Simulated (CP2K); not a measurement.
# C4H2F4 (SMILES FC1(F)C=CC1(F)F): PM6

Aim: the vertical ionisation energy of C4H2F4 at PM6, from 2 runs. 

Program for the calculation: CP2K 2026.2.

3 further runs of the same task are left out: 1 that didn't finish, 2 set aside as unsound or not needed.

### 1 Starting point

The species is C4H2F4 (10 atoms), meant as a singlet with charge 0. As SMILES, `FC1(F)C=CC1(F)F`. The shape comes from a force field and isn't a relaxed structure.

Bond lengths: F1–C2 1.395 Å, C2–F3 1.390 Å, C2–C4 1.561 Å, C4–C5 1.290 Å, C2–C6 1.586 Å, C5–C6 1.495 Å, C6–F7 1.385 Å, C6–F8 1.359 Å, C4–H9 1.151 Å, C5–H10 1.093 Å. Some angles: F1–C2–F3 107.5°, F1–C2–C4 116.7°, F1–C2–C6 114.0°, F3–C2–C4 118.9°, F3–C2–C6 115.7°, C4–C2–C6 82.6°, C2–C4–C5 94.9°, C4–C5–C6 96.2°, C2–C6–C5 86.3°, C2–C6–F7 115.3°.

### 2 Energy and forces at PM6

molecule.inp reads:

```
&GLOBAL
  PROJECT molecule
  RUN_TYPE ENERGY_FORCE
  PRINT_LEVEL MEDIUM
&END

&FORCE_EVAL
  METHOD QUICKSTEP
  &DFT
    CHARGE 0
    MULTIPLICITY 1
    &QS
      METHOD PM6
      EPS_DEFAULT 1.0E-10
      &SE
        &COULOMB
          CUTOFF [angstrom] 50
          RC_RANGE [angstrom] 0
        &END
        &EXCHANGE
          CUTOFF [angstrom] 50
          RC_RANGE [angstrom] 0
        &END
      &END
    &END
    &POISSON
      PERIODIC NONE
      POISSON_SOLVER ANALYTIC
    &END
    &SCF
      SCF_GUESS ATOMIC
      EPS_SCF 1.0E-06
      MAX_SCF 150
      &DIAGONALIZATION
        ALGORITHM STANDARD
      &END
      &MIXING
        METHOD DIRECT_P_MIXING
        ALPHA 0.4
      &END
    &END
    &PRINT
      &MOMENTS
        PERIODIC F
        REFERENCE COM
        MAX_MOMENT 1
      &END
      &MO ON
        ENERGIES T
        OCCUPATION_NUMBERS T
        NDIGITS 6
        &EACH
          QS_SCF 0
        &END
        ADD_LAST NUMERIC
      &END
      &HIRSHFELD OFF
      &END
    &END
  &END
  &SUBSYS
    # vacuum box
    &CELL
      ABC [angstrom] 11.8 11.1 11.9
      PERIODIC NONE
    &END
    &COORD
      UNIT bohr
      F     -1.8394594    -3.2036527     1.4312786
      C     -1.5860471    -0.8830690     0.2067360
      F     -3.8210262    -0.4278340    -1.0966081
      C     -0.3669848     1.3084464     1.7591460
      C      1.6289439     1.4649157     0.3669848
      C      0.9299342    -0.6237986    -1.4016099
      F      2.4917929    -2.7244182    -1.3844134
      F      0.6861596    -0.0081258    -3.8837651
      H     -1.2508097     2.3124579     3.4753953
      H      3.2847219     2.6879464     0.5327138
    &END
    &TOPOLOGY
      &CENTER_COORDINATES
      &END
    &END
  &END
  # extra output
  &PRINT
    &FORCES ON
    &END
  &END
&END
```

On the command line:

```sh
$ OMP_NUM_THREADS=1 cp2k.psmp -i molecule.inp > molecule.out 2>&1
```

Output:

```text
CP2K| version string:                                       CP2K version 2026.2
[...]
 GLOBAL| Method name                                                        CP2K
[...]
 GLOBAL| Run type                                                   ENERGY_FORCE
[...]
                             - Atoms:                                         10
[...]
                             - Spherical basis functions:                     34
[...]
 Number of electrons:                                                         46
[...]
     1 P_Mix/Diag. 0.40E+00    0.0     0.60591755       -80.1370012292 -8.01E+01
[...]
    20 DIIS/Diag.  0.27E-06    0.0     0.00000071       -88.1922898558 -1.29E-11
  *** SCF run converged in    20 steps ***
  Core-core repulsion energy [eV]:                           5162.70229858012226
  Core Hamiltonian energy [eV]:                             -3978.56505824214992
  Two-electron integral energy [eV]:                        -7167.94298558417086
  Electronic energy [eV]:                                   -7562.53655103423534
  Total energy [eV]:                                        -2399.83425245411354
  Atomic reference energy [eV]:                              2393.36784096222209
  Heat of formation [kcal/mol]:                              -149.11900332416769
[...]
 SE_DIPOLE| Moment [Debye]         -0.64919858      -2.30237194      -1.83724872
 SE_DIPOLE| Derivative [a.u.]       0.00000000       0.00000000       0.00000000
 ENERGY| Total FORCE_EVAL ( QS ) energy [hartree]            -88.192289855774419
 FORCES| Atomic forces [hartree/bohr]
 FORCES|   Atom     x               y               z               |f|
 FORCES|      1 -6.72421290E-03  4.62805291E-02 -2.50039943E-02   5.30311431E-02
 FORCES|      2 -2.35250590E-02 -2.13596119E-02  2.38009303E-03   3.18641847E-02
 FORCES|      3  3.89289209E-02 -1.49590579E-02  3.18619786E-02   5.24825683E-02
 FORCES|      4 -9.18257768E-02  2.58784833E-03  6.33367487E-02   1.11580527E-01
 FORCES|      5  6.89669097E-02  2.81408779E-02 -1.52222611E-02   7.60267116E-02
 FORCES|      6  1.70377745E-02 -3.50713994E-02 -3.31176766E-02   5.11572998E-02
 FORCES|      7 -2.16520398E-02  3.06018990E-02 -7.23640672E-03   3.81792173E-02
 FORCES|      8  5.44228372E-03 -1.10343477E-02  1.97685420E-02   2.32845557E-02
 FORCES|      9  1.64937367E-02 -1.77314676E-02 -2.88399563E-02   3.76588817E-02
 FORCES|     10 -3.14253718E-03 -7.45526975E-03 -7.92706728E-03   1.13267375E-02
 FORCES| Sum     1.77635684E-15  1.20736754E-15 -2.49800181E-16
 FORCES| Total atomic force                                       2.16230898E-15
[...]
```

Run time: 0.5 s. Hardware: 1 thread of Arm Neoverse N1, shared host; peak memory 0.14 GiB.

### 3 The doublet cation at the same level

run.inp reads:

```
&GLOBAL
 PROJECT run
 RUN_TYPE ENERGY_FORCE
 PRINT_LEVEL MEDIUM
&END GLOBAL
&FORCE_EVAL
 METHOD Quickstep
 &DFT
  CHARGE 1
  MULTIPLICITY 2
  UKS T
  # Quickstep
  &QS
   METHOD PM6
   EPS_DEFAULT 1.0E-10
   &SE
    &COULOMB
     CUTOFF [angstrom] 50
     RC_RANGE [angstrom] 0
    &END COULOMB
    &EXCHANGE
     CUTOFF [angstrom] 50
     RC_RANGE [angstrom] 0
    &END EXCHANGE
   &END SE
  &END QS
  &POISSON
   PERIODIC NONE
   POISSON_SOLVER ANALYTIC
  &END POISSON
  &SCF
   SCF_GUESS ATOMIC
   EPS_SCF 1.0E-06
   MAX_SCF 100
   ADDED_MOS 4
   &DIAGONALIZATION
    ALGORITHM STANDARD
   &END DIAGONALIZATION
   &MIXING
    METHOD DIRECT_P_MIXING
    ALPHA 0.4
   &END MIXING
  &END SCF
  &PRINT
   &MOMENTS
    PERIODIC F
    REFERENCE COM
    MAX_MOMENT 1
   &END MOMENTS
   &MO ON
    ENERGIES T
    OCCUPATION_NUMBERS T
    NDIGITS 6
    &EACH
     QS_SCF 0
    &END EACH
    ADD_LAST NUMERIC
   &END MO
   &HIRSHFELD OFF
   &END HIRSHFELD
  &END PRINT
 &END DFT
 # atoms, cell and kinds
 &SUBSYS
  # box in angstrom
  &CELL
   ABC 11.8 11.1 11.9
   PERIODIC NONE
  &END CELL
  &COORD
   UNIT bohr
   F     -1.8394594    -3.2036527     1.4312786
   C     -1.5860471    -0.8830690     0.2067360
   F     -3.8210262    -0.4278340    -1.0966081
   C     -0.3669848     1.3084464     1.7591460
   C      1.6289439     1.4649157     0.3669848
   C      0.9299342    -0.6237986    -1.4016099
   F      2.4917929    -2.7244182    -1.3844134
   F      0.6861596    -0.0081258    -3.8837651
   H     -1.2508097     2.3124579     3.4753953
   H      3.2847219     2.6879464     0.5327138
  &END COORD
  &TOPOLOGY
   &CENTER_COORDINATES
   &END CENTER_COORDINATES
  &END TOPOLOGY
 &END SUBSYS
 &PRINT
  &FORCES ON
  &END FORCES
 &END PRINT
&END FORCE_EVAL
```

On the command line:

```sh
$ OMP_NUM_THREADS=1 cp2k.psmp run.inp > run.out
```

Output:

```text
CP2K| version string:                                       CP2K version 2026.2
[...]
 GLOBAL| Method name                                                        CP2K
[...]
 GLOBAL| Run type                                                   ENERGY_FORCE
[...]
                             - Atoms:                                         10
[...]
                             - Spherical basis functions:                     34
[...]
 Number of electrons:                                                         23
[...]
     1 P_Mix/Diag. 0.40E+00    0.0     0.30253280       -79.4982049087 -7.95E+01
[...]
    21 DIIS/Diag.  0.30E-06    0.0     0.00000087       -87.7661367440 -1.90E-11
  *** SCF run converged in    21 steps ***
  Core-core repulsion energy [eV]:                           5162.70229858012226
  Core Hamiltonian energy [eV]:                             -3910.14307409504909
  Two-electron integral energy [eV]:                        -7281.59452206577953
  Electronic energy [eV]:                                   -7550.94033512793885
  Total energy [eV]:                                        -2388.23803654781659
  Atomic reference energy [eV]:                              2393.36784096222209
  Heat of formation [kcal/mol]:                               118.29610943926548
[...]
 SE_DIPOLE| Moment [Debye]         -2.21519448      -5.84142474      -4.63677127
 SE_DIPOLE| Derivative [a.u.]       0.00000000       0.00000000       0.00000000
 ENERGY| Total FORCE_EVAL ( QS ) energy [hartree]            -87.766136744000960
 FORCES| Atomic forces [hartree/bohr]
 FORCES|   Atom     x               y               z               |f|
 FORCES|      1 -4.19172799E-03  4.95459325E-02 -2.39202917E-02   5.51774444E-02
 FORCES|      2 -3.28285871E-02 -3.64283019E-02 -6.52748307E-03   4.94706514E-02
 FORCES|      3  4.17095199E-02 -1.20692709E-02  3.38057138E-02   5.50288800E-02
 FORCES|      4 -1.76413038E-01 -4.83455194E-03  1.22251485E-01   2.14686651E-01
 FORCES|      5  1.55672804E-01  3.41607938E-02 -7.50572984E-02   1.76166342E-01
 FORCES|      6  1.25306414E-02 -4.71598861E-02 -4.60747941E-02   6.71115376E-02
 FORCES|      7 -2.11988839E-02  3.26239243E-02 -4.08913302E-03   3.91207634E-02
 FORCES|      8  5.48975560E-03 -8.47564045E-03  2.20356860E-02   2.42393349E-02
 FORCES|      9  9.66776603E-03 -9.28980420E-03 -1.56419436E-02   2.06018582E-02
 FORCES|     10  9.56174922E-03  1.92680492E-03 -6.78194055E-03   1.18799976E-02
 FORCES| Sum     5.55111512E-17 -1.60982339E-15  8.32667268E-17
 FORCES| Total atomic force                                       1.61293093E-15
[...]
```

Run time: 0.53 s. Hardware: 1 thread of Arm Neoverse N1, shared host; peak memory 0.14 GiB.

### 4 Outcome

Level: PM6.

| quantity | value |
| --- | --- |
| singlet C4H2F4: total energy | -88.19229 Eh |
| singlet C4H2F4: dipole moment | 3.02 D |
| singlet C4H2F4: HOMO energy | -12.22 eV |
| singlet C4H2F4: heat of formation at this unrelaxed shape | -149.1 kcal/mol |
| singlet C4H2F4: largest force on an atom | 5.738 eV/Å |
| doublet cation: total energy | -87.76614 Eh |
| doublet cation: HOMO energy (highest over α and β) | -18.54 eV |
| doublet cation: LUMO energy (lowest over α and β) | -10.96 eV |
| doublet cation: heat of formation at this unrelaxed shape | 118.3 kcal/mol |
| doublet cation: largest force on an atom | 11.040 eV/Å |
| vertical ionisation energy (to the doublet cation) | 11.596 eV |

What this shows: The vertical ionisation energy comes to 11.60 eV (267 kcal/mol). The largest force (singlet C4H2F4) is 5.74 eV/Å: the shape isn't a stationary point for this species at this level.
